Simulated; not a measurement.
# Te2Os: one candidate structure, part 3 of 4

Where does Te2Os go from the start given, AlB2 type (P6/mmm, No. 191)?

DFT PBE, scalar-relativistic, plane waves, PAW.

## (4) Rough relaxation on the coarse mesh (candidate A)

Contents of input.yaml:

```yaml
crystal:
  lattice:
    - [5.2013152895, 0.0, 0.0]
    - [-2.6006576447, 4.5044711738, 0.0]
    - [0.0, 0.0, 2.9293125134]
  atoms:
    - { symbol: Te, position: [0.3333333333, 0.6666666667, 0.5] }
    - { symbol: Te, position: [0.6666666667, 0.3333333333, 0.5] }
    - { symbol: Os, position: [0.0, 0.0, 0.0] }
basis:
  ecutwfc: 420
kpoints:
  mp_grid: { grid: [6, 6, 6] }
hamiltonian:
  xc: pbe
scf:
  occupations: { method: gaussian, width: 0.1 }
  lower_state_search: "off"
output:
  forces: true
  stress: true
  eigenvalues: true
relax:
  adjacent_minimum: "off"
  f_tol: 0.04
  max_steps: 70
  cell: { stress_tol: 0.4 }
```

The run is started by

```
$ dft run input.yaml --threads 1 --pin off --max-ram 2560MiB --backend cpu --events-out ev --progress --plain --runs-dir out
```

The program printed:

```text
Warning: RAYON_NUM_THREADS=1 ignored (pool sized by the plan → 1); use --threads N
Engine: dft, aarch64-unknown-linux-gnu
Pseudopotentials: kind: paw
Pseudopotential: Te, paw, valence charge 16, recommended cutoff 420 eV (normal), Te.paw
Pseudopotential: Os, paw, valence charge 16, recommended cutoff 420 eV (normal), Os.paw
Functional definition: PBE
  parameter kappa = 0.804
  parameter beta = 0.06672455060314922
  exchange = pbe_x(kappa = kappa, mu = beta*pi^2/3)
  correlation = pbe_c(beta = beta)
Crystal: 3 atoms, lattice volume = 68.631 Å³
Basis set: ecut = 420 eV, 1287 PW (Γ), exchange–correlation on 72×72×40 points (8 copies of the dense FFT grid, shifted against one another)
Bands: 29, of which v1, the nominal top of the filled ones, is band 24 counted from 1 (23 counted from 0)
Symmetry: 24 space group operations
Space group: P6/mmm (ITA 191), of the structure as read, at distance tolerance 4.1e-5 Å
k-points: 28 of 216
Non-local potential: Te, projectors of the file, l = 0: 2, l = 1: 2, l = 2: 2, l = 3: 2
Non-local potential: Os, projectors of the file, l = 0: 3, l = 1: 2, l = 2: 2, l = 3: 1
PAW form: soft (Blöchl's): semilocal exchange-correlation on the pseudo side does not see the compensation charge
PAW one-centre angular grid: Te, 590 points (default); XC on 64 Gauss nodes
PAW one-centre angular grid: Os, 590 points (default); XC on 64 Gauss nodes
Initial density: superposition of atomic densities (neutral atoms: chi_scale 0, normalization atom), corrected by the library's trained network
Initial wavefunctions: pseudopotential atomic-orbital guess
Functional: x = pbe(κ = 0.804, μ = 0.2195149727645171), c = pbe(β = 0.06672455060314922)
SCF iter   1: F=—  HF=-25339.769547 eV  |F-HF|=—  |Δ(HF+E_count)|=         —  Δρ=3.71e-3  dr2=9.21e-3  ethr=1.77e-3  ⟨swp⟩=6.6  Hψ=3465  notcnv=0
preconditioner: auto → Kerker (q_TF=auto, 2.570 Å⁻¹)  [metal: Δε(μ)=0.023 eV  Ē_g=6.937 eV  σ=0.100 eV  W_gap=0.13  n_scr=26 (ndim 8)  ℏωp=20.0 eV  f_vac=0.000  D(μ)=3.74/eV (n_scr^D=32)]
SCF iter   2: F=—  HF=-25339.768026 eV  |F-HF|=—  |Δ(HF+E_count)|=   1.52e-3  Δρ=1.84e-3  dr2=2.29e-3  ethr=1.92e-5  ⟨swp⟩=1.9  Hψ=1139  notcnv=0
SCF iter   3: F=—  HF=-25339.767969 eV  |F-HF|=—  |Δ(HF+E_count)|=   5.64e-5  Δρ=4.26e-4  dr2=1.06e-4  ethr=4.78e-6  ⟨swp⟩=2.1  Hψ=1010  notcnv=0
SCF iter   4: F=—  HF=-25339.767983 eV  |F-HF|=—  |Δ(HF+E_count)|=   1.33e-5  Δρ=8.41e-5  dr2=4.28e-6  ethr=2.22e-7  ⟨swp⟩=2.0  Hψ=990  notcnv=0
SCF iter   5: F=—  HF=-25339.767947 eV  |F-HF|=—  |Δ(HF+E_count)|=   3.55e-5  Δρ=1.90e-5  dr2=2.00e-7  ethr=8.91e-9  ⟨swp⟩=2.0  Hψ=1390  notcnv=0
SCF iter   6: F=-25339.767947 eV  HF=-25339.767947 eV  |F-HF|=7.32e-9  |Δ(HF+E_count)|=   5.24e-8  Δρ=4.25e-6  dr2=1.39e-8  ethr=2.08e-10  ⟨swp⟩=6.4  Hψ=3221  notcnv=0
SCF 1 converged in 6 iterations: F = -25339.767947 eV  dr2 = 1.39e-8
relax step   1: F+E_penalty+E_count = -25339.76794731 eV  Δ(F+E_penalty+E_count) = +0.000e0 eV  max|allowed force component| = 2.621e-17 eV/Å  Δτ_max = 0.0000 Å  P = -0.691 GPa  Ω = 68.631 Å³  (6 SCF iters, dr2 threshold 1.00e-7 eV, accepted)
Crystal: 3 atoms, lattice volume = 67.505 Å³
Initial density: handed on by an earlier stage of this run
Initial wavefunctions: those handed on with the density
iter 1 solved again at ethr=8.29e-6 eV; its pass at ethr=3.10e-3 eV (dr2=3.98e-3 eV) is discarded
SCF iter   1: F=—  HF=-25339.768121 eV  |F-HF|=—  |Δ(HF+E_count)|=         —  Δρ=1.27e-3  dr2=4.05e-3  ethr=8.29e-6  ⟨swp⟩=2.0  Hψ=4169  notcnv=0
preconditioner: auto → Kerker (q_TF=auto, 2.578 Å⁻¹)  [metal: Δε(μ)=0.027 eV  Ē_g=7.027 eV  σ=0.100 eV  W_gap=0.15  n_scr=26 (ndim 8)  ℏωp=20.2 eV  f_vac=0.000  D(μ)=3.77/eV (n_scr^D=32)]
SCF iter   2: F=—  HF=-25339.767816 eV  |F-HF|=—  |Δ(HF+E_count)|=   3.06e-4  Δρ=7.42e-4  dr2=1.49e-3  ethr=8.29e-6  ⟨swp⟩=1.0  Hψ=812  notcnv=0
SCF iter   3: F=—  HF=-25339.767627 eV  |F-HF|=—  |Δ(HF+E_count)|=   1.89e-4  Δρ=9.51e-5  dr2=1.37e-5  ethr=3.10e-6  ⟨swp⟩=1.2  Hψ=822  notcnv=0
SCF iter   4: F=—  HF=-25339.767597 eV  |F-HF|=—  |Δ(HF+E_count)|=   2.98e-5  Δρ=2.79e-5  dr2=5.44e-7  ethr=2.85e-8  ⟨swp⟩=2.0  Hψ=1044  notcnv=0
iter 5 did not close the SCF: its close was put off for the readings that it lacked (scf_convergence_deferred on its scf_iter line)
SCF iter   5: F=-25339.767597 eV  HF=-25339.767597 eV  |F-HF|=3.88e-9  |Δ(HF+E_count)|=   4.50e-8  Δρ=7.22e-6  dr2=3.78e-8  ethr=1.13e-9  ⟨swp⟩=2.0  Hψ=1024  notcnv=0
SCF iter   6: F=-25339.767597 eV  HF=-25339.767597 eV  |F-HF|=1.82e-10  |Δ(HF+E_count)|=   2.28e-9  Δρ=1.67e-6  dr2=1.83e-9  ethr=7.87e-11  ⟨swp⟩=3.2  Hψ=3118  notcnv=0
SCF 2 converged in 6 iterations: F = -25339.767597 eV  dr2 = 1.83e-9
relax step   2: F+E_penalty+E_count = -25339.76759708 eV  Δ(F+E_penalty+E_count) = +3.502e-4 eV  max|allowed force component| = 1.542e-17 eV/Å  Δτ_max = 0.0000 Å  P = +0.901 GPa  Ω = 67.505 Å³  energy of the carried Pulay correction = +2.823e-4 eV  (6 SCF iters, dr2 threshold 3.00e-7 eV, rejected (line search))
Crystal: 3 atoms, lattice volume = 68.132 Å³
iter 1 solved again at ethr=2.86e-6 eV; its pass at ethr=3.10e-3 eV (dr2=1.37e-3 eV) is discarded
SCF iter   1: F=—  HF=-25339.769366 eV  |F-HF|=—  |Δ(HF+E_count)|=         —  Δρ=7.13e-4  dr2=1.31e-3  ethr=2.86e-6  ⟨swp⟩=2.0  Hψ=3954  notcnv=0
preconditioner: auto → Kerker (q_TF=auto, 2.574 Å⁻¹)  [metal: Δε(μ)=0.024 eV  Ē_g=6.976 eV  σ=0.100 eV  W_gap=0.13  n_scr=26 (ndim 8)  ℏωp=20.1 eV  f_vac=0.000  D(μ)=3.85/eV (n_scr^D=32)]
SCF iter   2: F=—  HF=-25339.769268 eV  |F-HF|=—  |Δ(HF+E_count)|=   9.73e-5  Δρ=4.18e-4  dr2=4.80e-4  ethr=2.73e-6  ⟨swp⟩=1.0  Hψ=812  notcnv=0
SCF iter   3: F=—  HF=-25339.769209 eV  |F-HF|=—  |Δ(HF+E_count)|=   5.94e-5  Δρ=5.51e-5  dr2=4.76e-6  ethr=1.00e-6  ⟨swp⟩=1.2  Hψ=820  notcnv=0
SCF iter   4: F=—  HF=-25339.769172 eV  |F-HF|=—  |Δ(HF+E_count)|=   3.68e-5  Δρ=1.61e-5  dr2=1.87e-7  ethr=9.92e-9  ⟨swp⟩=2.0  Hψ=996  notcnv=0
SCF iter   5: F=—  HF=-25339.769172 eV  |F-HF|=—  |Δ(HF+E_count)|=   2.51e-8  Δρ=4.93e-6  dr2=2.00e-8  ethr=3.89e-10  ⟨swp⟩=2.1  Hψ=1088  notcnv=0
SCF iter   6: F=-25339.769172 eV  HF=-25339.769172 eV  |F-HF|=2.04e-10  |Δ(HF+E_count)|=  3.46e-10  Δρ=1.13e-6  dr2=9.27e-10  ethr=4.00e-12  ⟨swp⟩=3.9  Hψ=3392  notcnv=0
SCF 3 converged in 6 iterations: F = -25339.769172 eV  dr2 = 9.27e-10
relax step   3: F+E_penalty+E_count = -25339.76917210 eV  Δ(F+E_penalty+E_count) = -1.225e-3 eV  max|allowed force component| = 1.619e-17 eV/Å  Δτ_max = 0.0000 Å  P = -0.012 GPa  Ω = 68.132 Å³  energy of the carried Pulay correction = +1.241e-4 eV  (6 SCF iters, accepted)
Initial wavefunctions: pseudopotential atomic-orbital guess (no wavefunctions were taken with the density)
iter 1 solved again at ethr=1.00e-7 eV; its pass at ethr=3.10e-3 eV (dr2=4.82e-5 eV) is discarded
SCF iter   1: F=—  HF=-25339.769079 eV  |F-HF|=—  |Δ(HF+E_count)|=         —  Δρ=1.08e-5  dr2=1.21e-8  ethr=1.00e-7  ⟨swp⟩=3.8  Hψ=5469  notcnv=0
eigensolver tolerance schedule: the retry pair's looser diagonalisation over-reported the residual by 3995.84 of it (diagonalisation noise at 0.15 of the residual, at the tolerance the schedule requests for it); recorded, not acted on — ethr = c·dr2/N_el stays at c = 1.0e-1
preconditioner: auto → Kerker (q_TF=auto, 2.574 Å⁻¹)  [metal: Δε(μ)=0.024 eV  Ē_g=6.975 eV  σ=0.100 eV  W_gap=0.14  n_scr=26 (ndim 8)  ℏωp=20.1 eV  f_vac=0.000  D(μ)=3.85/eV (n_scr^D=32)]
SCF iter   2: F=—  HF=-25339.769043 eV  |F-HF|=—  |Δ(HF+E_count)|=   3.68e-5  Δρ=5.62e-6  dr2=3.58e-9  ethr=2.51e-11  ⟨swp⟩=3.0  Hψ=1676  notcnv=0
iter 3 did not close the SCF: its close was put off for the readings that it lacked (scf_convergence_deferred on its scf_iter line)
SCF iter   3: F=-25339.769043 eV  HF=-25339.769043 eV  |F-HF|=5.46e-11  |Δ(HF+E_count)|=   3.09e-9  Δρ=9.24e-7  dr2=2.86e-10  ethr=7.46e-12  ⟨swp⟩=2.1  Hψ=1282  notcnv=0
iter 4 did not close the SCF: its close was put off for the readings that it lacked (scf_convergence_deferred on its scf_iter line)
SCF iter   4: F=-25339.769043 eV  HF=-25339.769043 eV  |F-HF|=3.64e-12  |Δ(HF+E_count)|=  1.82e-11  Δρ=1.36e-7  dr2=1.27e-11  ethr=1.00e-12  ⟨swp⟩=2.4  Hψ=1200  notcnv=0
iter 5 did not close the SCF: its close was put off for the readings that it lacked (scf_convergence_deferred on its scf_iter line)
SCF iter   5: F=-25339.769043 eV  HF=-25339.769043 eV  |F-HF|=7.28e-12  |Δ(HF+E_count)|=    0.00e0  Δρ=5.05e-8  dr2=2.30e-12  ethr=1.00e-12  ⟨swp⟩=1.0  Hψ=812  notcnv=0
iter 6 did not close the SCF: its close was put off for the readings that it lacked (scf_convergence_deferred on its scf_iter line)
SCF iter   6: F=-25339.769043 eV  HF=-25339.769043 eV  |F-HF|=0.00e0  |Δ(HF+E_count)|=  1.09e-11  Δρ=1.50e-8  dr2=1.81e-13  ethr=1.00e-12  ⟨swp⟩=1.0  Hψ=812  notcnv=0
SCF iter   7: F=-25339.769043 eV  HF=-25339.769043 eV  |F-HF|=3.64e-12  |Δ(HF+E_count)|=  7.28e-12  Δρ=3.17e-9  dr2=6.89e-15  ethr=1.00e-12  ⟨swp⟩=1.8  Hψ=1992  notcnv=0
SCF 4 converged in 7 iterations: F = -25339.769043 eV  dr2 = 6.89e-15
relax step   4: F+E_penalty+E_count = -25339.76904257 eV  Δ(F+E_penalty+E_count) = +1.295e-4 eV  max|allowed force component| = 2.776e-17 eV/Å  Δτ_max = 0.0000 Å  P = -0.011 GPa  Ω = 68.132 Å³  stress off target by 2.03e-2 GPa  SCF on the basis re-selected at this cell (its energy is not comparable with the rows above)  (7 SCF iters)
basis re-selected at this cell: Δ(F+E_penalty+E_count) = +1.295e-4 eV, ΔP = +0.001 GPa vs the last step (what re-selecting the basis moved, of the pressure what is left beyond the Pulay correction that the steps carried, after the strain that the cell walked since its last selection, with what the two solves' SCF thresholds leave and, on support functions, any second-order correction that the steps lacked; it is no measure of the basis error at this ecutwfc). This SCF's stress stands 2.03e-2 GPa from its target on what of the cell is left free (relax.cell.stress_tol is 4.00e-1 GPa) and its largest allowed force component is 2.78e-17 eV/Å (relax.f_tol is 4.00e-2 eV/Å): within both
SCF converged after 7 iterations
Free energy (F): -25339.769043 eV
Harris-Foulkes:  -25339.769043 eV  (|F-HF|=3.64e-12)
Internal energy: -25339.749816 eV  (E = F + TS)
E sigma→0 (E₀):  -25339.759429 eV
Entropy (-TS):   -0.019227 eV (-6.409 meV/atom)
Fermi energy:    15.197494 eV
--- Per-component energies (eV) ---
  E_band       = -562.673482
  E_kinetic    = 926.043843
  E_local      = -2921.906009  (includes V_loc(G=0)·N_el)
  E_nonlocal   = -623.789559
  E_hartree    = 1757.419245
  E_xc         = -514.384335
  E_vxc        = -490.912788  (∫ρ·V_xc dr)
  E_paw        = -18334.996101  (= ΣΔE_a)
  E_vpaw       = -966.946933  (= ΣTr[D̂ρ^β])
  E_aug_tail   = -0.000523  (compensation charges beyond the density's cutoff)
  E_ewald      = -5628.136376
  E_smearing   = -0.019227  (= −TS)
  E_closure    = 0.000000  (closes the sum)
  Σ components = -25339.769043   (vs F -25339.769043, Δ=0.00e0)
--- Forces (eV/Å), atoms counted from 1 ---
  atom   1  Te     0.00000000     0.00000000     0.00000000
  atom   2  Te    -0.00000000    -0.00000000     0.00000000
  atom   3  Os     0.00000000    -0.00000000     0.00000000
  max |Σ_I F_I| component: 6.94e-18 eV/Å
--- Stress (GPa, compression-positive) ---
       -0.020305       0.000000       0.000000
        0.000000      -0.020305       0.000000
        0.000000       0.000000       0.007125
  P = ⅓ Tr σ = -0.0112 GPa (-0.112 kbar)
--- Band table (eV; the first three rows and the last of 28) ---
  k-point 0: bands = ["-70.1338", "-29.5484", "-29.5484", "-29.4838", "-22.8625", "-22.8157", "-22.7660", "-22.7660", "-22.7324", "-22.7324", "-22.7220", "-22.7220", "-22.7109", "-22.7109", "0.0518", "3.9571", "8.8321", "8.8321", "11.4355", "12.4188", "12.4188", "14.9086", "15.5381", "15.5381", "15.5917", "15.5917", "17.4858", "20.5839", "22.5813"]
  k-point 1: bands = ["-70.1310", "-29.5476", "-29.5424", "-29.5424", "-22.8238", "-22.7759", "-22.7649", "-22.7649", "-22.7444", "-22.7444", "-22.7222", "-22.7222", "-22.7207", "-22.7207", "0.5158", "4.4243", "9.2751", "9.2751", "12.3070", "12.3780", "12.3780", "13.5120", "15.4140", "15.4140", "15.6491", "15.6491", "15.8093", "17.3543", "23.7333"]
  k-point 2: bands = ["-70.1253", "-29.6734", "-29.5302", "-29.5302", "-22.7685", "-22.7685", "-22.7626", "-22.7626", "-22.7459", "-22.7434", "-22.7434", "-22.7192", "-22.7192", "-22.6959", "1.8116", "5.7716", "9.4032", "10.4869", "10.4869", "12.0849", "12.0849", "13.0512", "14.7373", "14.7373", "15.1655", "16.0397", "16.5540", "16.5540", "21.0561"]
  k-point 27: bands = ["-70.1225", "-29.7355", "-29.5242", "-29.5242", "-22.7867", "-22.7830", "-22.7672", "-22.7672", "-22.7517", "-22.7512", "-22.7512", "-22.6924", "-22.6699", "-22.6699", "4.3726", "4.3726", "8.7728", "8.7728", "10.3024", "12.5905", "12.5905", "13.2415", "14.6438", "14.6438", "16.0865", "16.0865", "18.4664", "18.6369", "18.8650"]
--- Relaxed structure (3 steps of the walk, 2 accepted, 1 SCFs on fresh bases) ---
  F+E_penalty+E_count = -25339.76904257 eV   max|allowed force component| = 2.776e-17 eV/Å   (the final SCF, on the basis selected at the relaxed cell)
  cell:  # Å, volume = 68.1325 Å³
    - [5.187642679147296, -2.879162720980185e-11, 0.0]
    - [-2.5938213395487137, 4.49263034591232, 0.0]
    - [0.0, 0.0, 2.9233679933554924]
  atoms:
    - { symbol: Te, position: [0.3333333333333333, 0.6666666666666666, 0.49999999999999994] }
    - { symbol: Te, position: [0.6666666666666666, 0.3333333333333333, 0.49999999999999994] }
    - { symbol: Os, position: [-1.5646631808810874e-36, 1.1134364878655572e-36, 0.0] }
```

It took 11 s on 1 thread of Arm Neoverse V2, shared host; peak memory 0.36 GiB.

Relaxation path:

| step | E - E(step 1) (eV/cell) | largest force component (eV/Å) | pressure (GPa) | volume (Å³) |
| --- | --- | --- | --- | --- |
| 1 | 0.0000 | 0.0000 | -0.69 | 68.63 |
| 2 | 0.0004 | 0.0000 | 0.90 | 67.50 |
| 3 | -0.0012 | 0.0000 | -0.01 | 68.13 |
| 4 | -0.0011 | 0.0000 | -0.01 | 68.13 |

Step 1 is the start. Step 4 repeats the geometry before it on a plane-wave basis chosen anew for that cell, so its energy need not be comparable with the rows above. Step 2 was tried and not accepted.

|  | before | after | change |
| --- | --- | --- | --- |
| a (Å) | 5.201 | 5.188 | -0.3 % |
| b (Å) | 5.201 | 5.188 | -0.3 % |
| c (Å) | 2.929 | 2.923 | -0.2 % |
| volume (Å³/atom) | 22.88 | 22.71 | -0.7 % |
| shortest distance (Å) | 2.929 | 2.923 | -0.2 % |
| space group (0.01 Å) | P6/mmm | P6/mmm | same |

Forces and stress were held to the start's 24 operations: a distortion of lower symmetry was not tested.

(Continued in part 4 of 4.)
